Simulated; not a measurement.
# Sn3GeO8: the cell at several levels of theory, part 2 of 3

The system is Sn3GeO8 built on the rutile host prototype, a generated structure that needn't be the ground state.

Plane waves. The steps go on from the part before.

## (3) Relaxation with r2SCAN

Start: the result of step 2.

input.yaml reads:

```yaml
crystal:
  lattice:
    - [3.3602078484, -3.3454399446, 0.0]
    - [3.3602078484, 3.3454399446, 0.0]
    - [0.0, 0.0, 6.3192107186]
  atoms:
    - { symbol: Sn, position: [0.5, 0.5, 0.2435009395] }
    - { symbol: Ge, position: [0.0, 0.0, 0.0] }
    - { symbol: O, position: [0.1872395534, 0.1872395534, 0.2340296116] }
    - { symbol: O, position: [0.8127604466, 0.8127604466, 0.2340296116] }
    - { symbol: O, position: [0.707257383, 0.292742617, 0.0] }
    - { symbol: O, position: [0.292742617, 0.707257383, 0.0] }
    - { symbol: Sn, position: [0.5, 0.5, 0.7564990605] }
    - { symbol: Sn, position: [0.0, 0.0, 0.5] }
    - { symbol: O, position: [0.1872395534, 0.1872395534, 0.7659703884] }
    - { symbol: O, position: [0.8127604466, 0.8127604466, 0.7659703884] }
    - { symbol: O, position: [0.6923553168, 0.3076446832, 0.5] }
    - { symbol: O, position: [0.3076446832, 0.6923553168, 0.5] }
kpoints:
  mp_grid: { grid: [6, 6, 4] }
hamiltonian:
  xc: r2scan
scf:
  occupations: { method: fermi_dirac, width: 0.02 }
relax:
  f_tol: 0.005
  cell: {}
```

The program printed:

```text
Engine: dft, x86_64-unknown-linux-gnu
Pseudopotentials: kind: paw
Pseudopotential: Sn, paw, valence charge 14, recommended cutoff 500 eV (meta_gga), Sn.paw
Pseudopotential: Ge, paw, valence charge 14, recommended cutoff 500 eV (meta_gga), Ge.paw
Pseudopotential: O, paw, valence charge 6, recommended cutoff 500 eV (meta_gga), O.paw
Functional definition: r2SCAN
  parameter k0 = 0.174
  parameter k1 = 0.065
  parameter a1 = 4.9479
  exchange = r2scan_x(k0 = k0, k1 = k1, a1 = a1)
  correlation = r2scan_c
Crystal: 12 atoms, lattice volume = 142.073 Å³
Basis set: ecut = 500 eV, 3647 PW (Γ), exchange–correlation on 144×144×192 points (64 copies of the dense FFT grid, shifted against one another)
Bands: 64, of which v1, the nominal top of the filled ones, is band 52 counted from 1 (51 counted from 0)
Symmetry: 8 space group operations
Space group: Cmmm (ITA 65), of the structure as read, at distance tolerance 5.2e-5 Å
k-points: 39 of 144
Non-local potential: Sn, projectors of the file, l = 0: 2, l = 1: 2, l = 2: 2, l = 3: 2
Non-local potential: Ge, projectors of the file, l = 0: 2, l = 1: 2, l = 2: 3, l = 3: 1
Non-local potential: O, projectors of the file, l = 0: 2, l = 1: 2, l = 2: 1
PAW form: soft (Blöchl's): semilocal exchange-correlation on the pseudo side does not see the compensation charge
PAW frozen core: Sn, regenerated for the run's functional (the file was generated under x = pbe(κ = 0.804, μ = 0.2195149727645171), c = pbe(β = 0.06672455060314922))
PAW frozen core: Ge, regenerated for the run's functional (the file was generated under x = pbe(κ = 0.804, μ = 0.2195149727645171), c = pbe(β = 0.06672455060314922))
PAW frozen core: O, regenerated for the run's functional (the file was generated under x = pbe(κ = 0.804, μ = 0.2195149727645171), c = pbe(β = 0.06672455060314922))
PAW one-centre angular grid: Sn, 590 points (default); XC on 249 of its mesh's 2787 points in the sphere
PAW one-centre angular grid: Ge, 590 points (default); XC on 160 Gauss nodes
PAW one-centre angular grid: O, 302 points (default); XC on 160 Gauss nodes
Initial density: superposition of atomic densities (neutral atoms: chi_scale 0, normalization atom), corrected by the library's trained network
Initial wavefunctions: pseudopotential atomic-orbital guess
Functional: x = r2scan, c = r2scan; τ floored in thin density (d = 2e-4 eV/Å³)
SCF iter   1: F=—  HF=-26968.261840 eV  |F-HF|=—  |Δ(HF+E_count)|=         —  Δρ=1.07e-2  dr2=1.16e-1  dr2_τ=5.00e-1  ethr=1.77e-3  ⟨swp⟩=7.1  Hψ=10937  notcnv=0  defer=6
preconditioner: auto → Resta (q_TF=auto, 2.590 Å⁻¹)  ε∞=3.3  [insulator: Δε(μ)=1.331 eV  Ē_g=21.078 eV  σ=0.020 eV  W_gap=1.00  n_scr=36 (ndim 8)  ℏωp=31.8 eV  f_vac=0.032  D(μ)=0.00/eV (n_scr^D=0)  ε∞_Penn≈3.3]
SCF iter   2: F=—  HF=-26968.459071 eV  |F-HF|=—  |Δ(HF+E_count)|=   1.97e-1  Δρ=6.21e-3  dr2=3.15e-2  dr2_τ=1.93e-3  ethr=1.11e-4  ⟨swp⟩=2.5  Hψ=5123  notcnv=0  defer=292
SCF iter   3: F=—  HF=-26968.457646 eV  |F-HF|=—  |Δ(HF+E_count)|=   1.43e-3  Δρ=1.19e-3  dr2=1.27e-3  dr2_τ=1.58e-4  ethr=3.03e-5  ⟨swp⟩=2.0  Hψ=4330  notcnv=0  defer=136
automatic band count: iteration 3 solves 60 bands in place of 64: the levels show a gap, and the empty bands left out lie too high to hold charge; the band table lists the bands solved (type scf.n_extra_bands for more)
SCF iter   4: F=—  HF=-26968.457467 eV  |F-HF|=—  |Δ(HF+E_count)|=   1.79e-4  Δρ=3.28e-4  dr2=1.29e-4  dr2_τ=2.39e-5  ethr=1.22e-6  ⟨swp⟩=2.0  Hψ=4361  notcnv=0  defer=136
SCF iter   5: F=—  HF=-26968.457069 eV  |F-HF|=—  |Δ(HF+E_count)|=   3.98e-4  Δρ=1.39e-4  dr2=2.15e-5  dr2_τ=1.93e-6  ethr=1.24e-7  ⟨swp⟩=2.0  Hψ=4187  notcnv=0  defer=136
SCF iter   6: F=—  HF=-26968.457599 eV  |F-HF|=—  |Δ(HF+E_count)|=   5.30e-4  Δρ=7.15e-5  dr2=6.04e-6  dr2_τ=7.54e-7  ethr=2.07e-8  ⟨swp⟩=2.0  Hψ=4111  notcnv=0  defer=136
SCF iter   7: F=—  HF=-26968.457598 eV  |F-HF|=—  |Δ(HF+E_count)|=   1.33e-6  Δρ=1.80e-5  dr2=3.43e-7  dr2_τ=4.11e-8  ethr=5.80e-9  ⟨swp⟩=2.0  Hψ=4206  notcnv=0  defer=136
SCF iter   8: F=—  HF=-26968.457598 eV  |F-HF|=—  |Δ(HF+E_count)|=   9.34e-8  Δρ=1.11e-5  dr2=1.83e-7  dr2_τ=1.03e-8  ethr=9.62e-11  ⟨swp⟩=5.0  Hψ=8668  notcnv=0
SCF iter   9: F=-26968.457598 eV  HF=-26968.457598 eV  |F-HF|=1.58e-8  |Δ(HF+E_count)|=   3.35e-8  Δρ=4.11e-6  dr2=2.43e-8  dr2_τ=5.06e-10  ethr=9.62e-11  ⟨swp⟩=4.9  Hψ=7774  notcnv=0
SCF 1 converged in 9 iterations: F = -26968.457598 eV  dr2 = 2.43e-8
relax step   1: F+E_penalty+E_count = -26968.45759763 eV  Δ(F+E_penalty+E_count) = +0.000e0 eV  max|allowed force component| = 6.777e-2 eV/Å  Δτ_max = 0.0000 Å  P = -8.248 GPa  Ω = 142.073 Å³  (9 SCF iters, dr2 threshold 1.00e-7 eV, accepted)
Crystal: 12 atoms, lattice volume = 136.848 Å³
Basis set: ecut = 500 eV, 3459 PW (Γ), exchange–correlation on 144×144×192 points (64 copies of the dense FFT grid, shifted against one another)
Initial density: handed on by an earlier stage of this run
Initial wavefunctions: those handed on with the density
iter 1 solved again at ethr=4.29e-5 eV; its pass at ethr=3.10e-3 eV (dr2=4.46e-2 eV) is discarded
SCF iter   1: F=—  HF=-26968.539893 eV  |F-HF|=—  |Δ(HF+E_count)|=         —  Δρ=6.06e-3  dr2=4.24e-2  dr2_τ=9.75e-2  ethr=4.29e-5  ⟨swp⟩=2.5  Hψ=12677  notcnv=0
automatic band count: iteration 1 solves 60 bands in place of 64: the levels show a gap, and the empty bands left out lie too high to hold charge; the band table lists the bands solved (type scf.n_extra_bands for more)
preconditioner: auto → Resta (q_TF=auto, 2.606 Å⁻¹)  ε∞=3.6  [insulator: Δε(μ)=1.704 eV  Ē_g=20.140 eV  σ=0.020 eV  W_gap=1.00  n_scr=36 (ndim 8)  ℏωp=32.4 eV  f_vac=0.021  D(μ)=0.00/eV (n_scr^D=0)  ε∞_Penn≈3.6]
SCF iter   2: F=—  HF=-26968.606068 eV  |F-HF|=—  |Δ(HF+E_count)|=   6.62e-2  Δρ=2.62e-3  dr2=8.31e-3  dr2_τ=4.54e-4  ethr=4.08e-5  ⟨swp⟩=3.7  Hψ=4212  notcnv=0
SCF iter   3: F=—  HF=-26968.605460 eV  |F-HF|=—  |Δ(HF+E_count)|=   6.08e-4  Δρ=8.46e-4  dr2=6.54e-4  dr2_τ=6.30e-5  ethr=7.99e-6  ⟨swp⟩=3.0  Hψ=4377  notcnv=0
SCF iter   4: F=—  HF=-26968.605706 eV  |F-HF|=—  |Δ(HF+E_count)|=   2.46e-4  Δρ=4.48e-4  dr2=2.57e-4  dr2_τ=2.88e-5  ethr=6.29e-7  ⟨swp⟩=2.0  Hψ=4385  notcnv=0
SCF iter   5: F=—  HF=-26968.605637 eV  |F-HF|=—  |Δ(HF+E_count)|=   6.90e-5  Δρ=9.45e-5  dr2=1.23e-5  dr2_τ=1.30e-6  ethr=2.47e-7  ⟨swp⟩=2.0  Hψ=4368  notcnv=0
SCF iter   6: F=—  HF=-26968.605638 eV  |F-HF|=—  |Δ(HF+E_count)|=   1.13e-6  Δρ=5.73e-5  dr2=3.52e-6  dr2_τ=3.52e-7  ethr=1.19e-8  ⟨swp⟩=2.0  Hψ=3599  notcnv=0
SCF iter   7: F=-26968.605638 eV  HF=-26968.605638 eV  |F-HF|=4.93e-8  |Δ(HF+E_count)|=   4.69e-7  Δρ=1.88e-5  dr2=3.66e-7  dr2_τ=1.84e-8  ethr=1.15e-9  ⟨swp⟩=5.0  Hψ=8291  notcnv=0
SCF 2 converged in 7 iterations: F = -26968.605638 eV  dr2 = 3.66e-7
relax step   2: F+E_penalty+E_count = -26968.60563781 eV  Δ(F+E_penalty+E_count) = -1.480e-1 eV  max|allowed force component| = 2.952e-1 eV/Å  Δτ_max = 0.0076 Å  P = -0.629 GPa  Ω = 136.848 Å³  energy of the carried Pulay correction = +2.802e-3 eV  (7 SCF iters, dr2 threshold 1.20e-6 eV, accepted)
Crystal: 12 atoms, lattice volume = 136.305 Å³
Basis set: ecut = 500 eV, 3443 PW (Γ), exchange–correlation on 144×144×192 points (64 copies of the dense FFT grid, shifted against one another)
iter 1 solved again at ethr=1.69e-6 eV; its pass at ethr=3.10e-3 eV (dr2=1.75e-3 eV) is discarded
SCF iter   1: F=—  HF=-26968.611190 eV  |F-HF|=—  |Δ(HF+E_count)|=         —  Δρ=1.51e-3  dr2=1.92e-3  dr2_τ=1.89e-2  ethr=1.69e-6  ⟨swp⟩=2.5  Hψ=11996  notcnv=0
automatic band count: iteration 1 solves 60 bands in place of 64: the levels show a gap, and the empty bands left out lie too high to hold charge; the band table lists the bands solved (type scf.n_extra_bands for more)
preconditioner: auto → Resta (q_TF=auto, 2.608 Å⁻¹)  ε∞=3.6  [insulator: Δε(μ)=1.749 eV  Ē_g=20.132 eV  σ=0.020 eV  W_gap=1.00  n_scr=36 (ndim 8)  ℏωp=32.4 eV  f_vac=0.024  D(μ)=0.00/eV (n_scr^D=0)  ε∞_Penn≈3.6]
SCF iter   2: F=—  HF=-26968.613016 eV  |F-HF|=—  |Δ(HF+E_count)|=   1.83e-3  Δρ=7.40e-4  dr2=3.57e-4  dr2_τ=3.24e-5  ethr=1.69e-6  ⟨swp⟩=2.0  Hψ=4680  notcnv=0
SCF iter   3: F=—  HF=-26968.613220 eV  |F-HF|=—  |Δ(HF+E_count)|=   2.04e-4  Δρ=2.31e-4  dr2=3.91e-5  dr2_τ=7.15e-6  ethr=3.43e-7  ⟨swp⟩=2.2  Hψ=3550  notcnv=0
SCF iter   4: F=—  HF=-26968.613222 eV  |F-HF|=—  |Δ(HF+E_count)|=   2.40e-6  Δρ=7.12e-5  dr2=4.14e-6  dr2_τ=7.14e-7  ethr=3.76e-8  ⟨swp⟩=2.0  Hψ=4368  notcnv=0
SCF iter   5: F=-26968.613223 eV  HF=-26968.613223 eV  |F-HF|=2.31e-8  |Δ(HF+E_count)|=   1.29e-6  Δρ=2.34e-5  dr2=5.50e-7  dr2_τ=6.17e-8  ethr=1.15e-9  ⟨swp⟩=5.0  Hψ=8357  notcnv=0
SCF 3 converged in 5 iterations: F = -26968.613223 eV  dr2 = 5.50e-7
relax step   3: F+E_penalty+E_count = -26968.61322336 eV  Δ(F+E_penalty+E_count) = -7.586e-3 eV  max|allowed force component| = 5.558e-2 eV/Å  Δτ_max = 0.0095 Å  P = +0.073 GPa  Ω = 136.305 Å³  energy of the carried Pulay correction = +3.099e-3 eV  (5 SCF iters, dr2 threshold 1.20e-6 eV, accepted)
[... 10 lines left out ...]
relax step   4: F+E_penalty+E_count = -26968.61364409 eV  Δ(F+E_penalty+E_count) = -4.207e-4 eV  max|allowed force component| = 1.247e-2 eV/Å  Δτ_max = 0.0021 Å  P = +0.037 GPa  Ω = 136.290 Å³  energy of the carried Pulay correction = +3.107e-3 eV  (5 SCF iters, dr2 threshold 1.93e-7 eV, accepted)
[... 9 lines left out ...]
relax step   5: F+E_penalty+E_count = -26968.61375100 eV  Δ(F+E_penalty+E_count) = -1.069e-4 eV  max|allowed force component| = 9.585e-3 eV/Å  Δτ_max = 0.0012 Å  P = +0.009 GPa  Ω = 136.271 Å³  energy of the carried Pulay correction = +3.117e-3 eV  (4 SCF iters, dr2 threshold 1.16e-7 eV, accepted)
[... 10 lines left out ...]
relax step   6: F+E_penalty+E_count = -26968.61376102 eV  Δ(F+E_penalty+E_count) = -1.001e-5 eV  max|allowed force component| = 1.569e-3 eV/Å  Δτ_max = 0.0005 Å  P = +0.000 GPa  Ω = 136.280 Å³  energy of the carried Pulay correction = +3.113e-3 eV  (5 SCF iters, dr2 threshold 7.45e-9 eV, accepted)
Initial wavefunctions: pseudopotential atomic-orbital guess (no wavefunctions were taken with the density)
iter 1 solved again at ethr=7.11e-8 eV; its pass at ethr=3.10e-3 eV (dr2=7.40e-5 eV) is discarded
SCF iter   1: F=—  HF=-26968.609883 eV  |F-HF|=—  |Δ(HF+E_count)|=         —  Δρ=1.27e-4  dr2=2.08e-6  dr2_τ=8.67e-6  ethr=7.11e-8  ⟨swp⟩=3.6  Hψ=17554  notcnv=0
preconditioner: auto → Resta (q_TF=auto, 2.608 Å⁻¹)  ε∞=3.3  [insulator: Δε(μ)=1.739 eV  Ē_g=21.462 eV  σ=0.020 eV  W_gap=1.00  n_scr=36 (ndim 8)  ℏωp=32.4 eV  f_vac=0.025  D(μ)=0.00/eV (n_scr^D=0)  ε∞_Penn≈3.3]
SCF iter   2: F=—  HF=-26968.610363 eV  |F-HF|=—  |Δ(HF+E_count)|=   4.79e-4  Δρ=6.65e-5  dr2=6.13e-7  dr2_τ=6.74e-7  ethr=2.00e-9  ⟨swp⟩=2.0  Hψ=4453  notcnv=0
SCF iter   3: F=—  HF=-26968.610364 eV  |F-HF|=—  |Δ(HF+E_count)|=   1.21e-6  Δρ=9.20e-6  dr2=1.99e-8  dr2_τ=1.43e-8  ethr=5.90e-10  ⟨swp⟩=2.3  Hψ=4039  notcnv=0
SCF iter   4: F=—  HF=-26968.610364 eV  |F-HF|=—  |Δ(HF+E_count)|=   1.23e-8  Δρ=1.00e-6  dr2=7.08e-10  dr2_τ=6.34e-11  ethr=1.91e-11  ⟨swp⟩=2.0  Hψ=4524  notcnv=0
SCF iter   5: F=-26968.610364 eV  HF=-26968.610364 eV  |F-HF|=2.55e-11  |Δ(HF+E_count)|=  4.80e-10  Δρ=2.16e-7  dr2=5.13e-11  dr2_τ=8.78e-12  ethr=1.00e-12  ⟨swp⟩=6.6  Hψ=9750  notcnv=0
SCF 7 converged in 5 iterations: F = -26968.610364 eV  dr2 = 5.13e-11
relax step   7: F+E_penalty+E_count = -26968.61036378 eV  Δ(F+E_penalty+E_count) = +3.397e-3 eV  max|allowed force component| = 1.580e-3 eV/Å  Δτ_max = 0.0000 Å  P = +0.018 GPa  Ω = 136.280 Å³  stress off target by 2.04e-2 GPa  SCF on the basis re-selected at this cell (its energy is not comparable with the rows above)  (5 SCF iters)
basis re-selected at this cell: Δ(F+E_penalty+E_count) = +3.397e-3 eV, ΔP = +0.018 GPa vs the last step (what re-selecting the basis moved, of the pressure what is left beyond the Pulay correction that the steps carried, after the strain that the cell walked since its last selection, with what the two solves' SCF thresholds leave and, on support functions, any second-order correction that the steps lacked; it is no measure of the basis error at this ecutwfc). This SCF's stress stands 2.04e-2 GPa from its target on what of the cell is left free (relax.cell.stress_tol is 5.00e-2 GPa) and its largest allowed force component is 1.58e-3 eV/Å (relax.f_tol is 5.00e-3 eV/Å): within both
SCF converged after 5 iterations
Free energy (F): -26968.610364 eV
Harris-Foulkes:  -26968.610364 eV  (|F-HF|=2.55e-11)
Internal energy: -26968.610364 eV  (E = F + TS)
E sigma→0 (E₀):  -26968.610364 eV
Fermi energy:    10.092008 eV
--- Per-component energies (eV) ---
  E_band       = -360.081511
  E_kinetic    = 2096.731492
  E_local      = -7146.939009  (includes V_loc(G=0)·N_el)
  E_nonlocal   = 720.253660
  E_hartree    = 3448.430294
  E_xc         = -1769.041456
  E_vxc        = -1212.276637  (∫ρ·V_xc dr)
  E_paw        = -15842.697300  (= ΣΔE_a)
  E_vpaw       = -1790.622690  (= ΣTr[D̂ρ^β])
  E_aug_tail   = 0.008176  (compensation charges beyond the density's cutoff)
  E_vtau       = 75.902620  (kinetic-family band-sum trace: ∫τ·v_τ [+ j·A + Jᵃ·Aᵃ] dr)
  E_ewald      = -8476.220888
  E_core_change = 0.864666  (= ΣΔE_core)
  E_smearing   = -0.000000  (= −TS)
  E_closure    = -0.000000  (closes the sum)
  Σ components = -26968.610364   (vs F -26968.610364, Δ=0.00e0)
--- Forces (eV/Å), atoms counted from 1 ---
  atom   1  Sn    -0.00000000    -0.00000000    -0.00157951
  atom   2  Ge     0.00000000     0.00000000     0.00000000
  atom   3  O     -0.00034919    -0.00000000     0.00103620
  atom   4  O      0.00034919     0.00000000     0.00103620
  atom   5  O      0.00000000    -0.00149217     0.00000000
  atom   6  O     -0.00000000     0.00149217     0.00000000
  atom   7  Sn     0.00000000     0.00000000     0.00157951
  atom   8  Sn    -0.00000000     0.00000000     0.00000000
  atom   9  O     -0.00034919    -0.00000000    -0.00103620
  atom  10  O      0.00034919     0.00000000    -0.00103620
  atom  11  O     -0.00000000    -0.00048555     0.00000000
  atom  12  O      0.00000000     0.00048555     0.00000000
  max |Σ_I F_I| component: 3.25e-19 eV/Å
--- Stress (GPa, compression-positive) ---
        0.020403       0.000000       0.000000
        0.000000       0.017523       0.000000
        0.000000       0.000000       0.016851
  P = ⅓ Tr σ = 0.0183 GPa (0.183 kbar)
--- Band table (eV; the first three rows and the last of 39) ---
  k-point 0: bands = ["-15.3507", "-15.3472", "-15.1237", "-15.0999", "-15.0945", "-12.6592", "-12.5872", "-11.9793", "-11.8983", "-11.8922", "-11.6603", "-11.5338", "-11.5123", "-11.4357", "-11.4279", "-11.3459", "-11.3295", "-11.3170", "-11.3042", "-11.2867", "-10.9582", "-9.3112", "-9.2266", "-9.1224", "-8.9769", "-7.7345", "-7.4588", "-7.3082", "0.2831", "1.4594", "1.9296", "4.4111", "4.4847", "4.6747", "5.0710", "5.1014", "5.1146", "5.2005", "5.6874", "6.1498", "6.5132", "6.9676", "7.1480", "7.1636", "7.5046", "7.5997", "7.6340", "7.8138", "8.0083", "8.4118", "8.5014", "9.2222", "10.9616", "15.5338", "15.8843", "16.0691", "16.2974", "16.7121", "19.3091", "20.2207", "20.5873", "20.9480", "21.0428", "21.0668"]
  k-point 1: bands = ["-15.3487", "-15.3443", "-15.1226", "-15.0999", "-15.0945", "-12.6196", "-12.4748", "-12.0081", "-12.0044", "-11.7544", "-11.7419", "-11.6413", "-11.4975", "-11.4349", "-11.4112", "-11.3533", "-11.3378", "-11.3304", "-11.3220", "-11.3169", "-10.9111", "-10.0205", "-8.9082", "-8.7991", "-8.4078", "-7.9066", "-7.6851", "-7.4159", "0.1657", "1.1793", "2.8111", "4.5828", "4.6123", "4.6971", "4.9360", "5.0597", "5.4095", "5.7036", "5.7987", "5.8818", "6.1542", "6.1959", "6.6711", "6.9194", "7.1822", "7.2529", "7.7895", "8.0168", "8.0470", "8.4719", "8.5148", "9.0963", "11.9295", "14.9284", "16.1803", "16.5572", "16.8614", "17.3820", "18.8945", "19.4367", "20.0521", "20.3904", "21.1857", "21.5939"]
  k-point 2: bands = ["-15.3467", "-15.3414", "-15.1215", "-15.0999", "-15.0944", "-12.5752", "-12.1764", "-12.1484", "-12.0635", "-12.0359", "-11.6499", "-11.5513", "-11.4633", "-11.4557", "-11.4342", "-11.3801", "-11.3556", "-11.3542", "-11.3313", "-11.3169", "-10.7944", "-10.4725", "-8.4785", "-8.3252", "-8.2223", "-8.1933", "-7.8738", "-7.6866", "0.0597", "1.1050", "4.2405", "4.2961", "4.4177", "4.7616", "4.9963", "5.1081", "5.4636", "5.6993", "6.0454", "6.0951", "6.1109", "6.1766", "6.2446", "6.2684", "6.4378", "6.4753", "7.9387", "8.2428", "8.4255", "8.4298", "8.5071", "8.8682", "13.4990", "13.6372", "16.5498", "17.1304", "17.5715", "18.5793", "18.8588", "18.9177", "19.0427", "19.0474", "21.4614", "21.9337"]
  k-point 38: bands = ["-15.3496", "-15.3430", "-15.1220", "-15.0985", "-15.0947", "-12.3939", "-12.2484", "-12.1940", "-12.1923", "-12.1660", "-12.0505", "-11.4991", "-11.4627", "-11.4246", "-11.4152", "-11.3831", "-11.3579", "-11.3561", "-11.3229", "-11.3192", "-9.3774", "-9.1997", "-8.9772", "-8.8587", "-8.5919", "-8.4249", "-8.3302", "-8.3012", "1.4163", "1.8652", "2.0288", "2.3923", "4.8680", "4.9180", "5.0201", "5.1151", "5.2054", "5.7630", "5.8807", "5.9746", "6.2031", "6.2775", "6.3701", "6.8067", "7.9031", "7.9135", "7.9944", "8.2164", "8.3476", "8.3905", "8.4189", "8.4363", "14.6646", "14.8273", "14.9768", "15.2111", "18.3264", "18.5019", "19.2456", "19.4975", "20.4400", "20.7700", "20.8632", "20.9258"]
--- Relaxed structure (6 steps of the walk, 6 accepted, 1 SCFs on fresh bases) ---
  F+E_penalty+E_count = -26968.61036378 eV   max|allowed force component| = 1.580e-3 eV/Å   (the final SCF, on the basis selected at the relaxed cell)
  cell:  # Å, volume = 136.2797 Å³
    - [3.3104794749936755, -3.296205835283694, 0.0]
    - [3.3104794749936755, 3.296205835283694, 0.0]
    - [0.0, 0.0, 6.244474899811721]
  atoms:
    - { symbol: Sn, position: [0.5, 0.5, 0.2432853054077125] }
    - { symbol: Ge, position: [3.5109055101163976e-20, -3.5109055101163976e-20, 2.4306090524357182e-20] }
    - { symbol: O, position: [0.18786845951728212, 0.18786845951728212, 0.23361278059611032] }
    - { symbol: O, position: [0.8121315404827179, 0.8121315404827179, 0.23361278059611032] }
    - { symbol: O, position: [0.7086626187693, 0.29133738123069985, 2.4306090524357182e-20] }
    - { symbol: O, position: [0.29133738123069985, 0.7086626187693, 2.4306090524357182e-20] }
    - { symbol: Sn, position: [0.5, 0.5, 0.7567146945922875] }
    - { symbol: Sn, position: [3.5109055101163976e-20, -3.5109055101163976e-20, 0.5] }
    - { symbol: O, position: [0.18786845951728212, 0.18786845951728212, 0.7663872194038897] }
    - { symbol: O, position: [0.8121315404827179, 0.8121315404827179, 0.7663872194038897] }
    - { symbol: O, position: [0.6928665633683607, 0.3071334366316393, 0.5] }
    - { symbol: O, position: [0.3071334366316393, 0.6928665633683607, 0.5] }
```

Run time: 45 s. Hardware: 1 × NVIDIA H100 80GB HBM3 with 2 threads of AMD EPYC 7R13 (Zen 3), shared host; peak host memory 1.2 GiB.

Ionic steps:

```
step  energy change (meV/atom)  largest force (eV/Å)  pressure (GPa)  volume (Å³/atom)
   1                       0.0                0.0678           -8.25            11.839
   2                     -12.3                0.2952           -0.63            11.404
   3                     -13.0                0.0556            0.07            11.359
   4                     -13.0                0.0125            0.04            11.358
   5                     -13.0                0.0096            0.01            11.356
   6                     -13.0                0.0016            0.00            11.357
   7                     -12.7                0.0016            0.02            11.357
```

Step 7 solves the same cell on a plane-wave basis chosen anew, so the energy can jump there without a move.

The table lists every geometry solved, with passes on a fresh basis, whose energies don't compare exactly with the rows above.

```
                       before   after   change
                a (Å)   6.691   6.592  -1.47 %
                b (Å)   6.720   6.621  -1.48 %
                c (Å)   6.319   6.244  -1.18 %
     volume (Å³/atom)  11.839  11.357  -4.08 %
shortest distance (Å)   1.942   1.917  -1.27 %
          space group    Cmmm    Cmmm     same
```

[end of part 2 of 3]
